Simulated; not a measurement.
# Sc3Ga: from a guess to a relaxed structure, part 2 of 3

The task: take a trial cell of Sc3Ga to zero force and stress.

DFT PBE, scalar-relativistic, plane waves, PAW.

**4. Spin check on a coarse mesh**

Input file input.yaml:

```yaml
crystal:
  lattice:
    - [3.5456407539, 2.0470766437, 3.2168281808]
    - [-3.5456407539, 2.0470766437, 3.2168281808]
    - [0.0, -4.0941532874, 3.2168281808]
  atoms:
    - { symbol: Sc, position: [0.0, 0.0, 0.5], spin: 1.0 }
    - { symbol: Sc, position: [0.5, 0.0, 0.0], spin: 1.0 }
    - { symbol: Sc, position: [0.0, 0.5, 0.0], spin: 1.0 }
    - { symbol: Ga, position: [0.0, 0.0, 0.0] }
basis:
  ecutwfc: 420
kpoints:
  mp_grid: { grid: [3, 3, 3] }
hamiltonian:
  xc: pbe
scf:
  occupations: { method: gaussian, width: 0.1 }
  lower_state_search: "off"
output:
  forces: true
  stress: true
  eigenvalues: true
  populations: true
magnetization:
  spin_polarized: true
```

The run is started by

```
$ dft run input.yaml --threads 1 --pin off --max-ram 2560MiB --backend cpu --events-out ev --progress --plain --runs-dir out
```

What it wrote, shortened:

```text
[...]
SCF converged after 17 iterations
Magnetization: 1.8558 μB (23.9279 up, 22.0721 down)
Absolute magnetization: 1.8584 μB (∫|ρ↑−ρ↓|, with the PAW one-centre terms)
Spin contamination: 0.0148 ħ² per cell (⟨S²⟩ above its minimum at these occupations)
[...]
        0.375191       0.000000       0.000000
        0.000000       0.375191      -0.000000
        0.000000      -0.000000       0.195742
  P = ⅓ Tr σ = 0.3154 GPa (3.154 kbar)
--- Band table (eV; the first three rows and the last of 12) ---
[...]
--- Löwdin populations: 4 sites ---
  site symbol       q [e]    m [muB]
     0     Sc     10.3231     0.5685
     1     Sc     10.3231     0.5685
     2     Sc     10.3231     0.5685
     3     Ga     14.6253    -0.0219
  spilling = 0.008816 (of n_electrons = 46.000000)
```

Run time: 2.2 s. Hardware: 1 thread of AMD EPYC 9R45 (Zen 5), shared host; peak memory 0.42 GiB.

Per atom:

```csv
atom,moment in the atom's sphere (μB),Löwdin electrons
Sc1,0.28,10.32
Sc2,0.28,10.32
Sc3,0.28,10.32
Ga4,0.01,14.63
```

The Löwdin counts miss 0.41 of the 46 electrons, which the atomic orbitals do not span, so they are no charges.

The same cell is solved with trial moments on Sc. The largest site moment that stays is 0.28 μB and the cell's total 1.86 μB. The workflow keeps spin only above 0.25 μB on a site, so spin is kept from here on.

**5. Relaxation on the finer mesh**

The end of the coarse run is made exact in the group found at a tolerance of 0.06 Å and reduced to its primitive cell.

Input file input.yaml:

```yaml
crystal:
  lattice:
    - [3.5456407539, 2.0470766437, 3.2168281808]
    - [-3.5456407539, 2.0470766437, 3.2168281808]
    - [0.0, -4.0941532874, 3.2168281808]
  atoms:
    - { symbol: Sc, position: [0.0, 0.0, 0.5], spin: 0.3 }
    - { symbol: Sc, position: [0.5, 0.0, 0.0], spin: 0.3 }
    - { symbol: Sc, position: [0.0, 0.5, 0.0], spin: 0.3 }
    - { symbol: Ga, position: [0.0, 0.0, 0.0] }
basis:
  ecutwfc: 420
kpoints:
  mp_grid: { grid: [12, 12, 12] }
hamiltonian:
  xc: pbe
scf:
  occupations: { method: gaussian, width: 0.1 }
output:
  forces: true
  stress: true
  eigenvalues: true
  populations: true
  write_density: true
  write_potential: true
  elf: true
  volumetric_format: npy
magnetization:
  spin_polarized: true
relax:
  adjacent_minimum: "off"
  f_tol: 0.01
  max_steps: 80
  cell: { stress_tol: 0.05 }
```

The run is started by

```
$ dft run input.yaml --threads 1 --pin off --max-ram 2560MiB --backend cpu --events-out ev --progress --plain --runs-dir out
```

What it wrote:

```text
Warning: RAYON_NUM_THREADS=1 ignored (pool sized by the plan → 1); use --threads N
[... 9 set-up lines as earlier in the session ...]
Crystal: 4 atoms, lattice volume = 140.090 Å³
Basis set: ecut = 420 eV, 2735 PW (Γ), exchange–correlation on 72×72×72 points (8 copies of the dense FFT grid, shifted against one another)
Bands: 29, of which v1, the nominal top of the filled ones, is band 23 counted from 1 (22 counted from 0)
[... 1 set-up line as earlier in the session ...]
Space group: R-3m (ITA 166), of the structure as read, at distance tolerance 5.2e-5 Å
Magnetic group: BNS 166.97 (UNI 1327), of the structure as read, at distance tolerance 5.2e-5 Å
k-points: 189 of 1728
[... 5 set-up lines as earlier in the session ...]
Initial density: superposition of atomic densities (chi_scale 0.1, normalization cell)
Starting moments: Σ|m| = 0.9 μB on 3 of 4 sites
[... 2 set-up lines as earlier in the session ...]
SCF iter   1: F=—  HF=-10189.618702 eV  |F-HF|=—  |Δ(HF+E_count)|=         —  Δρ=2.06e-2 (↑2.06e-2 ↓1.85e-2)  dr2=5.68e0  dr2_m=1.56e-2  M=0.838 μB ∫|m|=0.840 μB  β_m=0.30  ethr=3.10e-3  ⟨swp⟩=4.7  Hψ=44744  notcnv=0
Mixer restart at iter 1: flushing history
preconditioner: auto → Kerker (q_TF=auto, 2.266 Å⁻¹)  [metal: Δε(μ)=0.002 eV  Ē_g=3.609 eV  σ=0.100 eV  W_gap=0.01  n_scr=26 (ndim 8)  ℏωp=10.9 eV  f_vac=0.041  D(μ)=8.47/eV (n_scr^D=80)]
spin=Collinear: Kerker preconditioning applied to the charge; magnetization (m = ρ↑ − ρ↓) channel mixes plain (no charge-response kernel on spin).
SCF iter   2: F=—  HF=-10188.957631 eV  |F-HF|=—  |Δ(HF+E_count)|=   6.61e-1  Δρ=1.51e-2 (↑1.51e-2 ↓1.42e-2)  dr2=3.52e0  dr2_m=7.54e-3  M=0.842 μB ∫|m|=0.846 μB  β_m=0.65  ethr=3.10e-3  ⟨swp⟩=2.0  Hψ=16017  notcnv=0  defer=92
SCF iter   3: F=—  HF=-10188.046253 eV  |F-HF|=—  |Δ(HF+E_count)|=   9.11e-1  Δρ=3.27e-3 (↑3.06e-3 ↓3.27e-3)  dr2=1.05e-1  dr2_m=4.23e-4  M=0.826 μB ∫|m|=0.832 μB  β_m=0.81  ethr=3.10e-3  ⟨swp⟩=4.1  Hψ=22873  notcnv=0  defer=94
SCF iter   4: F=—  HF=-10188.037969 eV  |F-HF|=—  |Δ(HF+E_count)|=         —  Δρ=1.12e-3 (↑1.12e-3 ↓1.06e-3)  dr2=1.55e-2  dr2_m=1.64e-4  M=0.811 μB ∫|m|=0.815 μB  β_m=0.81  ethr=2.29e-4  ⟨swp⟩=2.1  Hψ=17432  notcnv=0  defer=65
Mixer restart at iter 4: flushing history
SCF iter   5: F=—  HF=-10188.041138 eV  |F-HF|=—  |Δ(HF+E_count)|=   3.17e-3  Δρ=5.96e-4 (↑5.84e-4 ↓5.96e-4)  dr2=5.94e-3  dr2_m=7.61e-5  M=0.832 μB ∫|m|=0.835 μB  β_m=0.90  ethr=3.38e-5  ⟨swp⟩=2.3  Hψ=13871  notcnv=0  defer=65
SCF iter   6: F=—  HF=-10188.041834 eV  |F-HF|=—  |Δ(HF+E_count)|=   6.96e-4  Δρ=4.81e-4 (↑4.81e-4 ↓4.79e-4)  dr2=1.24e-3  dr2_m=9.53e-5  M=0.889 μB ∫|m|=0.891 μB  β_m=0.80  ethr=1.29e-5  ⟨swp⟩=2.0  Hψ=15195  notcnv=0  defer=65
SCF iter   7: F=—  HF=-10188.041777 eV  |F-HF|=—  |Δ(HF+E_count)|=   5.72e-5  Δρ=3.91e-4 (↑3.91e-4 ↓3.71e-4)  dr2=3.99e-4  dr2_m=1.28e-4  M=0.933 μB ∫|m|=0.935 μB  β_m=0.80  ethr=2.69e-6  ⟨swp⟩=2.0  Hψ=15205  notcnv=0  defer=65
SCF iter   8: F=—  HF=-10188.042088 eV  |F-HF|=—  |Δ(HF+E_count)|=   3.11e-4  Δρ=3.76e-4 (↑3.76e-4 ↓2.96e-4)  dr2=9.20e-5  dr2_m=1.37e-4  M=0.996 μB ∫|m|=0.998 μB  β_m=0.58  ethr=8.68e-7  ⟨swp⟩=2.0  Hψ=15374  notcnv=0  defer=65
SCF iter   9: F=—  HF=-10188.042601 eV  |F-HF|=—  |Δ(HF+E_count)|=   5.13e-4  Δρ=2.88e-4 (↑2.53e-4 ↓2.88e-4)  dr2=1.56e-5  dr2_m=9.17e-5  M=1.088 μB ∫|m|=1.090 μB  β_m=0.34  ethr=2.00e-7  ⟨swp⟩=2.9  Hψ=20305  notcnv=0  defer=65
SCF iter  10: F=—  HF=-10188.042975 eV  |F-HF|=—  |Δ(HF+E_count)|=   3.74e-4  Δρ=2.35e-4 (↑2.35e-4 ↓2.20e-4)  dr2=6.21e-6  dr2_m=6.57e-5  M=1.158 μB ∫|m|=1.160 μB  β_m=0.32  ethr=3.38e-8  ⟨swp⟩=3.0  Hψ=22168  notcnv=0  defer=65
SCF iter  11: F=—  HF=-10188.043329 eV  |F-HF|=—  |Δ(HF+E_count)|=   3.54e-4  Δρ=1.39e-4 (↑1.39e-4 ↓1.34e-4)  dr2=5.50e-6  dr2_m=2.30e-5  M=1.253 μB ∫|m|=1.255 μB  β_m=0.86  ethr=1.35e-8  ⟨swp⟩=3.7  Hψ=23341  notcnv=0  defer=65
SCF iter  12: F=—  HF=-10188.043538 eV  |F-HF|=—  |Δ(HF+E_count)|=   2.09e-4  Δρ=1.74e-5 (↑1.67e-5 ↓1.74e-5)  dr2=5.59e-7  dr2_m=2.77e-7  M=1.353 μB ∫|m|=1.356 μB  β_m=0.93  ethr=1.20e-8  ⟨swp⟩=3.9  Hψ=23903  notcnv=0  defer=65
SCF iter  13: F=—  HF=-10188.043542 eV  |F-HF|=—  |Δ(HF+E_count)|=   4.29e-6  Δρ=1.34e-5 (↑1.17e-5 ↓1.34e-5)  dr2=9.75e-8  dr2_m=1.84e-7  M=1.358 μB ∫|m|=1.361 μB  β_m=0.96  ethr=1.22e-9  ⟨swp⟩=3.0  Hψ=21055  notcnv=0  defer=65
SCF iter  14: F=—  HF=-10188.043544 eV  |F-HF|=—  |Δ(HF+E_count)|=   2.13e-6  Δρ=1.11e-5 (↑1.11e-5 ↓1.06e-5)  dr2=8.47e-9  dr2_m=1.49e-7  M=1.373 μB ∫|m|=1.376 μB  β_m=0.98  ethr=2.12e-10  ⟨swp⟩=4.0  Hψ=24468  notcnv=0  defer=65
SCF iter  15: F=—  HF=-10188.043545 eV  |F-HF|=—  |Δ(HF+E_count)|=   3.62e-7  Δρ=3.43e-6 (↑3.43e-6 ↓2.78e-6)  dr2=3.06e-9  dr2_m=1.16e-8  M=1.366 μB ∫|m|=1.369 μB  β_m=0.99  ethr=1.84e-11  ⟨swp⟩=4.1  Hψ=25467  notcnv=0  defer=65
SCF iter  16: F=—  HF=-10188.043545 eV  |F-HF|=—  |Δ(HF+E_count)|=   5.04e-8  Δρ=1.94e-6 (↑1.94e-6 ↓1.88e-6)  dr2=7.54e-10  dr2_m=4.37e-9  M=1.367 μB ∫|m|=1.370 μB  β_m=0.93  ethr=6.65e-12  ⟨swp⟩=3.2  Hψ=22215  notcnv=0  defer=65
SCF iter  17: F=—  HF=-10188.043545 eV  |F-HF|=—  |Δ(HF+E_count)|=   2.76e-8  Δρ=6.46e-7 (↑6.46e-7 ↓3.72e-7)  dr2=5.48e-10  dr2_m=2.53e-10  M=1.368 μB ∫|m|=1.371 μB  β_m=0.88  ethr=1.64e-12  ⟨swp⟩=4.0  Hψ=23958  notcnv=0  defer=65
iter 18 did not close the SCF: its close was put off until two iterations running show no level that it waits for move by more than its bar (scf_convergence_deferred on its scf_iter line)
SCF iter  18: F=-10188.043545 eV  HF=-10188.043545 eV  |F-HF|=2.18e-10  |Δ(HF+E_count)|=  6.15e-10  Δρ=3.73e-7 (↑3.73e-7 ↓2.97e-7)  dr2=7.30e-11  dr2_m=1.32e-10  M=1.368 μB ∫|m|=1.371 μB  β_m=0.94  ethr=1.19e-12  ⟨swp⟩=6.5  Hψ=58381  notcnv=0
iter 19 did not close the SCF: its close was put off until two iterations running show no level that it waits for move by more than its bar (scf_convergence_deferred on its scf_iter line)
SCF iter  19: F=-10188.043545 eV  HF=-10188.043545 eV  |F-HF|=7.28e-12  |Δ(HF+E_count)|=   1.27e-9  Δρ=1.01e-7 (↑1.01e-7 ↓6.26e-8)  dr2=2.56e-11  dr2_m=5.78e-12  M=1.368 μB ∫|m|=1.371 μB  β_m=0.97  ethr=1.00e-12  ⟨swp⟩=4.4  Hψ=54295  notcnv=0
SCF iter  20: F=-10188.043545 eV  HF=-10188.043545 eV  |F-HF|=0.00e0  |Δ(HF+E_count)|=  6.18e-11  Δρ=2.22e-8 (↑2.22e-8 ↓1.75e-8)  dr2=1.82e-12  dr2_m=2.65e-13  M=1.368 μB ∫|m|=1.371 μB  ethr=1.00e-12  ⟨swp⟩=4.2  Hψ=45932  notcnv=0
the search or the solves at the SCF's close seem to have found levels that the self-consistency loop had missed (the run counts 1). By its estimate they hold under 1e-12 electrons; where the run keeps them, the occupations were computed again with them
SCF 1 converged in 20 iterations: F = -10188.043545 eV  dr2 = 1.82e-12
relax step   1: F+E_penalty+E_count = -10188.04354465 eV  Δ(F+E_penalty+E_count) = +0.000e0 eV  max|allowed force component| = 5.945e-29 eV/Å  Δτ_max = 0.0000 Å  P = +0.153 GPa  Ω = 140.090 Å³  (20 SCF iters, accepted)
[... from here on, the SCF cycles and remarks between the steps are left out ...]
relax step   2: F+E_penalty+E_count = -10188.04461465 eV  Δ(F+E_penalty+E_count) = -1.070e-3 eV  max|allowed force component| = 6.116e-29 eV/Å  Δτ_max = 0.0000 Å  P = -0.051 GPa  Ω = 140.927 Å³  energy of the carried Pulay correction = -1.029e-4 eV  (10 SCF iters, dr2 threshold 1.36e-7 eV, accepted)
relax step   3: F+E_penalty+E_count = -10188.04556135 eV  Δ(F+E_penalty+E_count) = -9.467e-4 eV  max|allowed force component| = 6.922e-29 eV/Å  Δτ_max = 0.0000 Å  P = -0.093 GPa  Ω = 141.162 Å³  energy of the carried Pulay correction = -1.321e-4 eV  (10 SCF iters, dr2 threshold 8.49e-8 eV, accepted)
relax step   4: F+E_penalty+E_count = -10188.04646453 eV  Δ(F+E_penalty+E_count) = -9.032e-4 eV  max|allowed force component| = 1.599e-28 eV/Å  Δτ_max = 0.0000 Å  P = +0.001 GPa  Ω = 140.876 Å³  energy of the carried Pulay correction = -9.756e-5 eV  (9 SCF iters, dr2 threshold 8.14e-8 eV, accepted)
relax step   5: F+E_penalty+E_count = -10188.04669462 eV  Δ(F+E_penalty+E_count) = -2.301e-4 eV  max|allowed force component| = 3.382e-28 eV/Å  Δτ_max = 0.0000 Å  P = +0.014 GPa  Ω = 140.878 Å³  energy of the carried Pulay correction = -9.822e-5 eV  (10 SCF iters, accepted)
relax step   6: F+E_penalty+E_count = -10188.04673273 eV  Δ(F+E_penalty+E_count) = -3.811e-5 eV  max|allowed force component| = 2.732e-29 eV/Å  Δτ_max = 0.0000 Å  P = +0.004 GPa  Ω = 140.941 Å³  energy of the carried Pulay correction = -1.061e-4 eV  (10 SCF iters, accepted)
relax step   7: F+E_penalty+E_count = -10188.04684182 eV  Δ(F+E_penalty+E_count) = -1.091e-4 eV  max|allowed force component| = 2.309e-29 eV/Å  Δτ_max = 0.0000 Å  P = +0.003 GPa  Ω = 140.941 Å³  stress off target by 5.23e-3 GPa  SCF on the basis re-selected at this cell (its energy is not comparable with the rows above)  (11 SCF iters)
basis re-selected at this cell: Δ(F+E_penalty+E_count) = -1.091e-4 eV, ΔP = -0.001 GPa vs the last step (what re-selecting the basis moved, of the pressure what is left beyond the Pulay correction that the steps carried, after the strain that the cell walked since its last selection, with what the two solves' SCF thresholds leave and, on support functions, any second-order correction that the steps lacked; it is no measure of the basis error at this ecutwfc). This SCF's stress stands 5.23e-3 GPa from its target on what of the cell is left free (relax.cell.stress_tol is 5.00e-2 GPa) and its largest allowed force component is 2.31e-29 eV/Å (relax.f_tol is 1.00e-2 eV/Å): within both
SCF converged after 11 iterations
Magnetization: 1.4616 μB (23.7308 up, 22.2692 down)
Absolute magnetization: 1.4641 μB (∫|ρ↑−ρ↓|, with the PAW one-centre terms)
Spin contamination: 0.0115 ħ² per cell (⟨S²⟩ above its minimum at these occupations)
Per-site moments (μB) at R_I (Å): [(0.21867845500568553, 1.0740773097848768), (0.21867845500568553, 1.0740773097848768), (0.2186784550056857, 1.0740773097848768), (0.009293316879612839, 1.0740773097848768)]
Free energy (F): -10188.046842 eV
Harris-Foulkes:  -10188.046842 eV  (|F-HF|=0.00e0)
Internal energy: -10188.005200 eV  (E = F + TS)
E sigma→0 (E₀):  -10188.026021 eV
Entropy (-TS):   -0.041642 eV (-10.411 meV/atom)
Fermi energy:    5.216529 eV
--- Per-component energies (eV) ---
  E_band       = -752.365804
  E_kinetic    = 893.489931
  E_local      = -6341.115916  (includes V_loc(G=0)·N_el)
  E_nonlocal   = 668.886689
  E_hartree    = 2607.721727
  E_xc         = -380.136562
  E_vxc        = -442.544726  (∫ρ·V_xc dr)
  E_paw        = -4847.852597  (= ΣΔE_a)
  E_vpaw       = -746.525153  (= ΣTr[D̂ρ^β])
  E_aug_tail   = -0.000084  (compensation charges beyond the density's cutoff)
  E_ewald      = -2788.998389
  E_smearing   = -0.041642  (= −TS)
  E_closure    = -0.000000  (closes the sum)
  Σ components = -10188.046842   (vs F -10188.046842, Δ=0.00e0)
--- Forces (eV/Å), atoms counted from 1 ---
  atom   1  Sc    -0.00000000    -0.00000000     0.00000000
  atom   2  Sc     0.00000000     0.00000000     0.00000000
  atom   3  Sc     0.00000000     0.00000000     0.00000000
  atom   4  Ga     0.00000000    -0.00000000    -0.00000000
  max |Σ_I F_I| component: 2.57e-29 eV/Å
--- Stress (GPa, compression-positive) ---
        0.005231      -0.000000       0.000000
       -0.000000       0.005231      -0.000000
        0.000000      -0.000000      -0.000740
  P = ⅓ Tr σ = 0.0032 GPa (0.032 kbar)
--- Band table (eV; the first three rows and the last of 378) ---
  k-point 0 ↑: bands = ["-45.2443", "-45.2314", "-45.2314", "-23.9422", "-23.9422", "-23.9366", "-23.9171", "-23.9142", "-23.9142", "-23.7243", "-23.7019", "-23.7019", "-9.1186", "-9.1186", "-9.0414", "-9.0404", "-9.0404", "-2.1624", "3.0288", "4.7144", "4.7144", "4.8139", "4.8409", "4.8676", "4.8676", "4.9660", "4.9660", "6.5378", "6.7355"]
[... 3 lines left out ...]
--- Relaxed structure (6 steps of the walk, 6 accepted, 1 SCFs on fresh bases) ---
  F+E_penalty+E_count = -10188.04684182 eV   max|allowed force component| = 2.309e-29 eV/Å   (the final SCF, on the basis selected at the relaxed cell)
  cell:  # Å, volume = 140.9410 Å³
    - [3.6129567073375024, 2.085941527551771, 3.11688705453443]
    - [-3.6129567073375024, 2.085941527551771, 3.11688705453443]
    - [9.63588114022218e-35, -4.171883055103542, 3.11688705453443]
  atoms:
    - { symbol: Sc, position: [0.0, 0.0, 0.5] }
    - { symbol: Sc, position: [0.5, 2.7755575615628914e-17, 0.0] }
    - { symbol: Sc, position: [2.7755575615628914e-17, 0.5, 0.0] }
    - { symbol: Ga, position: [2.161839756149187e-34, -1.958708602135394e-34, -4.7052137546720694e-35] }
--- Löwdin populations: 4 sites ---
  site symbol       q [e]    m [muB]
     0     Sc     10.3350     0.4516
     1     Sc     10.3350     0.4516
     2     Sc     10.3350     0.4516
     3     Ga     14.5920    -0.0101
  spilling = 0.008759 (of n_electrons = 46.000000)
```

Run time: 5.3 min. Hardware: 1 thread of AMD EPYC 9R45 (Zen 5), shared host; peak memory 1.3 GiB.

The steps of the relaxation:

| step | energy from step 1 (eV/cell) | largest force component (eV/Å) | pressure (GPa) | volume (Å³) |
| --- | --- | --- | --- | --- |
| 1 | 0.0000 | 0.0000 | 0.15 | 140.09 |
| 2 | -0.0011 | 0.0000 | -0.05 | 140.93 |
| 3 | -0.0020 | 0.0000 | -0.09 | 141.16 |
| 4 | -0.0029 | 0.0000 | 0.00 | 140.88 |
| 5 | -0.0032 | 0.0000 | 0.01 | 140.88 |
| 6 | -0.0032 | 0.0000 | 0.00 | 140.94 |
| 7 | -0.0033 | 0.0000 | 0.00 | 140.94 |

Step 1 is the start. Step 7 repeats the geometry before it on a plane-wave basis chosen anew for that cell, so its energy need not be comparable with the rows above.

Lengths and angles in the start's conventional setting:

|  | before | after | change |
| --- | --- | --- | --- |
| a (Å) | 7.091 | 7.226 | +1.9 % |
| b (Å) | 7.091 | 7.226 | +1.9 % |
| c (Å) | 9.650 | 9.351 | -3.1 % |
| volume (Å³/atom) | 35.02 | 35.24 | +0.6 % |
| shortest distance (Å) | 2.603 | 2.604 | 0.0 % |
| space group (0.01 Å) | R-3m | R-3m | same |

The run keeps the 12 symmetry operations of the start, so it could not have lowered the symmetry.

Site by site:

```csv
atom,moment in the atom's sphere (μB),Löwdin electrons
Sc1,0.22,10.33
Sc2,0.22,10.33
Sc3,0.22,10.33
Ga4,0.01,14.59
```

The Löwdin counts miss 0.40 of the 46 electrons, which the atomic orbitals do not span, so they are no charges.

The maps below are laid out on this run's own conventional cell (a, b, c = 7.226, 7.226, 9.351 Å).

Density in a lattice plane of the grid's cell (edges 7.23 and 9.35 Å, at 0.000 of the third edge), which holds Sc and Ga.

Ten even steps from ' ' (0.01 e/Å³) to '@' (51.88 e/Å³):
```
..                                  
                                    
                                    
                                    
                                    
                                    
                                    
                                    
                                    
                ......              
                                    
                                    
                                    
                                    
                                    
                                    
                                    
                                    
..                                  
@@::                              ::
```
Columns run along the first of these edges and rows up along the second, over one cell in 18 and 20 even steps from the bottom left corner. Atoms in the plane (fractional): Sc at (0.50, 0.50), Ga at (0.00, 0.00).

ELF in the same plane.

Values, 12 rows by 10 columns:
```
0.30 0.42 0.25 0.08 0.19 0.44 0.19 0.08 0.25 0.42
0.70 0.41 0.11 0.10 0.07 0.33 0.07 0.10 0.11 0.41
0.56 0.30 0.07 0.06 0.26 0.52 0.26 0.06 0.07 0.30
0.35 0.32 0.29 0.34 0.33 0.25 0.33 0.34 0.29 0.32
0.21 0.24 0.30 0.15 0.15 0.63 0.15 0.15 0.30 0.24
0.16 0.18 0.20 0.05 0.71 0.04 0.71 0.05 0.20 0.18
0.21 0.24 0.30 0.15 0.15 0.63 0.15 0.15 0.30 0.24
0.35 0.32 0.29 0.34 0.33 0.25 0.33 0.34 0.29 0.32
0.56 0.30 0.07 0.06 0.26 0.52 0.26 0.06 0.07 0.30
0.70 0.41 0.11 0.10 0.07 0.33 0.07 0.10 0.11 0.41
0.30 0.42 0.25 0.08 0.19 0.44 0.19 0.08 0.25 0.42
0.53 0.26 0.64 0.41 0.43 0.59 0.43 0.41 0.64 0.26
```
Columns run along the first of these edges and rows up along the second, over one cell in 10 and 12 even steps from the bottom left corner. Atoms in the plane (fractional): Sc at (0.50, 0.50), Ga at (0.00, 0.00).

Both are smooth fields of the valence electrons: close to the nuclei they are not physical.

Spin density (up less down) in a lattice plane of the grid's cell (edges 7.23 and 9.35 Å, at 0.000 of the third edge), which holds Sc and Ga.

Ten even steps from '0' (0.00 e/Å³) to '9' (0.17 e/Å³):
```
000000000000000000
000000000000000000
000000000000000000
000111000000011100
000011000000011000
000000000000000000
000000000000000000
000000001010000000
000000013431000000
000000004940000000
000000013431000000
000000001010000000
000000000000000000
000000000000000000
000011000000011000
000111000000011100
000000000000000000
000000000000000000
000000000000000000
200000000000000000
```
Columns run along the first of these edges and rows up along the second, over one cell in 18 and 20 even steps from the bottom left corner. Atoms in the plane (fractional): Sc at (0.50, 0.50), Ga at (0.00, 0.00).

The highest ELF values outside the cores: 0.70 beside Ga, off the lines to its neighbours, 1.6 Å from Ga; 0.59 between the atoms, 2.6 Å from Sc.

(Part 2 of 3 ends here.)
